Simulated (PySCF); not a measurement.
# CHBrCl− (SMILES Cl[CH-]Br): levels of theory compared

Aim: a comparison of 6 runs (B3LYP/STO-3G, M06-2X/STO-3G, wB97X-V/STO-3G, CCSDT(Q)/STO-3G, CCSDT/STO-3G, CCSD(T)/STO-3G) of CHBrCl−. The job is set up through a Python script.

The calculation is run with PySCF 2.14.0.

8 further runs of the same task are left out: 8 set aside as unsound or not needed.

### 1 Starting point

CHBrCl−: 4 atoms, total charge -1, spin state singlet. SMILES: `Cl[CH-]Br`. The C2–Br3 distance was set to 2.430 Å, away from the relaxed value.

Bond lengths: Cl1–C2 1.837 Å, C2–H4 1.116 Å. Angles: Cl1–C2–H4 101.3°. A long bond or contact: C2–Br3 2.430 Å.

### 2 The energy at B3LYP/STO-3G (run 1)

Contents of job.py:

```python
from pyscf import gto, dft

mol = gto.M(
    atom='Cl -1.669693 0.565531 -0.706771; C 0.150247 0.328521 -0.775591; Br 0.722340 -1.324760 0.911050; H 0.511077 1.257301 -0.271961',
    verbose=3,
    charge=-1,
    max_memory=1860,
    basis='sto-3g',
)

mf = dft.RKS(mol, xc='b3lyp')
mf.conv_tol = 1e-10
mf.grids.level = 5
mf.kernel()
if not mf.converged:
    mf = mf.newton().run(mf.mo_coeff, mf.mo_occ)

e_final = mf.e_tot
print('E = %.10f Eh' % e_final)
```

Run with:

```sh
$ OMP_NUM_THREADS=1 python job.py
```

Log:

```text
converged SCF energy = -3039.24166434104
E = -3039.2416643410 Eh
```

It took 4.2 s on 1 thread of Arm Neoverse V1, shared host; peak memory 0.25 GiB.

### 3 A single-point energy at M06-2X/STO-3G (run 2)

Contents of input.py:

```python
from pyscf import gto, dft

molecule = gto.M(
    atom=[
    ('Cl', (-1.669693, 0.565531, -0.706771)),
    ('C', (0.150247, 0.328521, -0.775591)),
    ('Br', (0.722340, -1.324760, 0.911050)),
    ('H', (0.511077, 1.257301, -0.271961)),
],
    charge=-1,
    spin=0,
    max_memory=1860,
    basis='sto-3g',
    verbose=3,
)

mf = dft.RKS(molecule)
mf.xc = 'm06-2x'
mf.grids.level = 5
mf.conv_tol = 1e-10
mf.kernel()
if not mf.converged:
    mf = mf.newton().run(mf.mo_coeff, mf.mo_occ)

etot = mf.e_tot
print('E(%s) = %.9f' % ('M06-2X', etot))
```

Run with:

```sh
$ OMP_NUM_THREADS=1 python input.py
```

Log:

```text
converged SCF energy = -3039.3024509958
E(M06-2X) = -3039.302450996
```

Wall time 6.3 s (1 thread of Arm Neoverse V1, shared host); peak memory 0.26 GiB.

Runs 3 to 4 aren't shown in full; the table further down has their settings and results.

### 4 A single-point energy at CCSDT/STO-3G (run 5)

Contents of start.xyz:

```xyz
4

Cl    -1.669693     0.565531    -0.706771
C      0.150247     0.328521    -0.775591
Br     0.722340    -1.324760     0.911050
H      0.511077     1.257301    -0.271961
```

Contents of calc.py:

```python
from pyscf import gto, scf, cc

mol = gto.M(
    atom='start.xyz',
    verbose=4,
    spin=0,
    max_memory=1860,
    basis='sto-3g',
    charge=-1,
)

mf = scf.RHF(mol)
mf.conv_tol = 1e-10
mf.kernel()
if not mf.converged:
    mf = mf.newton().run(mf.mo_coeff, mf.mo_occ)

mycc = cc.CCSDT(mf, frozen=15)
mycc.kernel()
e_final = mycc.e_tot
print('E = %.10f Eh' % e_final)
```

Run with:

```sh
$ OMP_NUM_THREADS=1 python calc.py
```

Log:

```text
PySCF version 2.14.0

[... 58 lines left out ...]
converged SCF energy = -3037.03190463205
[... 24 lines left out ...]
Init t2, MP2 energy = -3037.089099462696  E_corr(MP2) -0.057194830644
[... 19 lines left out ...]
RCCSDT converged
[... 3 lines left out ...]
E = -3037.1118132166 Eh
```

Run time: 3.6 s. Hardware: 1 thread of Arm Neoverse V1, shared host; peak memory 0.11 GiB.

### 5 The energy at CCSD(T)/STO-3G (run 6)

Contents of calc.py:

```python
from pyscf import gto, scf, cc

system = gto.M(
    atom=[
    ('Cl', (-1.669693, 0.565531, -0.706771)),
    ('C', (0.150247, 0.328521, -0.775591)),
    ('Br', (0.722340, -1.324760, 0.911050)),
    ('H', (0.511077, 1.257301, -0.271961)),
],
    basis='sto-3g',
    spin=0,
    charge=-1,
    verbose=4,
    max_memory=1860,
)

mf = scf.RHF(system)
mf.conv_tol = 1e-10
mf.kernel()
if not mf.converged:
    mf = mf.newton().run(mf.mo_coeff, mf.mo_occ)

mycc = cc.CCSD(mf, frozen=15)
mycc.kernel()
e_t = mycc.ccsd_t()
energy = mycc.e_tot + e_t
print('E(%s) = %.9f' % ('CCSD(T)', energy))
```

Run with:

```sh
$ OMP_NUM_THREADS=1 python calc.py
```

Log:

```text
PySCF version 2.14.0

[... 58 lines left out ...]
converged SCF energy = -3037.03190463205
[... 12 lines left out ...]
Init t2, MP2 energy = -3037.0890994627  E_corr(MP2) -0.0571948306434308
[... 13 lines left out ...]
CCSD converged
[... 2 lines left out ...]
E(CCSD(T)) = -3037.111398467
```

It took 0.87 s on 1 thread of Arm Neoverse V1, shared host; peak memory 0.1 GiB.

### 6 Overview of the runs

```tsv
run	level	nlc grid	integration grid	energy (Eh)	HOMO energy (eV)	LUMO energy (eV)	HOMO–LUMO gap (eV)	wall time
1	B3LYP/STO-3G	–	5	-3039.241664	3.88	8.34	4.46	4.2 s
2	M06-2X/STO-3G	–	5	-3039.302451	2.18	9.50	7.32	6.3 s
3	wB97X-V/STO-3G	1	5	-3039.035077	1.08	10.82	9.74	23 s
4	CCSDT(Q)/STO-3G	–	–	-3037.111712	-0.02	12.89	12.91	13 s
5	CCSDT/STO-3G	–	–	-3037.111813	-0.02	12.89	12.91	3.6 s
6	CCSD(T)/STO-3G	–	–	-3037.111398	-0.02	12.89	12.91	0.87 s
```

### 7 Outcome

| quantity | value |
| --- | --- |
| run 6: total energy | -3037.11140 Eh |
| run 6: HOMO energy (Hartree–Fock orbitals) | -0.02 eV |
| run 6: LUMO energy (Hartree–Fock orbitals) | 12.89 eV |
| run 6: HOMO–LUMO gap (to an unbound level, set by the basis) | 12.91 eV |
| run 6: correlation energy (15 core orbitals frozen) | -79.5 mEh |
| run 6: (T) correction | -2.05 mEh |
| run 6: T1 diagnostic | 0.012 |

In words: Over runs 1, 2, 3 the HOMO–LUMO gap runs from 4.46 eV (B3LYP/STO-3G) to 9.74 eV (wB97X-V/STO-3G). The empty levels of an anion lie above zero and hang on the basis. Totals of different functionals can't be ranked against each other. In runs 1, 2, 3 the HOMO lies above zero, so the outermost electron may be held by the basis alone. In runs 1, 2, 3, 4, 5, 6 the basis is minimal, so the values are rough. All runs together took 50 s, the longest 23 s.
